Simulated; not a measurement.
CH7BO2Si, SMILES BOC[SiH2]O, energies of removing a hydrogen

Computed with the program's Python interface.

Run as a notebook:

**Cell 1**
```python
import dft
from ase import Atoms
```

**Cell 2**
```python
BASIS_SET = "def2-SVPD"
XC = "PBE0"
DISPERSION = "d3bj"
```

**Cell 3**
```python
def single_point(molecule, charge=0, unpaired=0):
    calc = molecule.calculation().basis(gaussian=BASIS_SET).functional(XC, dispersion=DISPERSION)
    if charge:
        calc = calc.charge(charge)
    if unpaired:
        calc = calc.spin("collinear", total=unpaired)
    return calc.run(threads=1).report["free_energy_ev"]

def without(molecule, index):
    rest = dft.Crystal.molecule()
    for i, site in enumerate(molecule.cartesian_sites):
        if i != index:
            rest = rest.atom(site.symbol, site.position_ang)
    return rest
```

**Cell 4**
```python
atoms = Atoms(["B", "O", "C", "Si", "O", "H", "H", "H", "H", "H", "H", "H"], positions=[
    (-0.51, 1.585, 1.7771),
    (0.1219, 0.4149, 1.2856),
    (-0.1619, 0.2776, -0.1044),
    (0.8114, -1.2505, -0.7053),
    (0.4498, -1.4621, -2.3999),
    (0.0045, 2.6844, 1.7576),
    (-1.6353, 1.5632, 2.1853),
    (-1.1789, 0.1615, -0.3008),
    (0.2799, 1.1533, -0.6305),
    (0.2286, -2.432, 0.0483),
    (2.1728, -1.1314, -0.4454),
    (-0.5058, -1.6189, -2.4336),
])
system = dft.Crystal.molecule_from_ase(atoms)
```

**Cell 5**
```python
whole = single_point(system, 0)
hydrogen = single_point(dft.Crystal.molecule().atom("H", (0, 0, 0)), 0, 1)
print(f"E(molecule) = {whole:.5f} eV, E(H) = {hydrogen:.5f} eV")
for index in [6, 8, 10]:
    radical = single_point(without(system, index), 0, 1)
    print(f"H{index}: homolysis {(radical + hydrogen - whole):.3f} eV")
```
Output:
```text
E(molecule) = -13783.02863 eV, E(H) = -13.61361 eV
H6: homolysis 4.447 eV
H8: homolysis 4.415 eV
H10: homolysis 3.982 eV
```

What to keep in mind:
- Total energies depend on the basis set; only differences at equal settings carry meaning.
- The geometry is a force-field or estimated start, not a minimum of this method, and the basis set is short of its limit. All parts are taken at fixed geometry, without zero-point energy.
- Finished in 39 s on 1 thread of Arm Neoverse V2, with other jobs on the host, peak memory 0.51 GiB.

(Lines on the test bed's own set-up are left out of the output.)
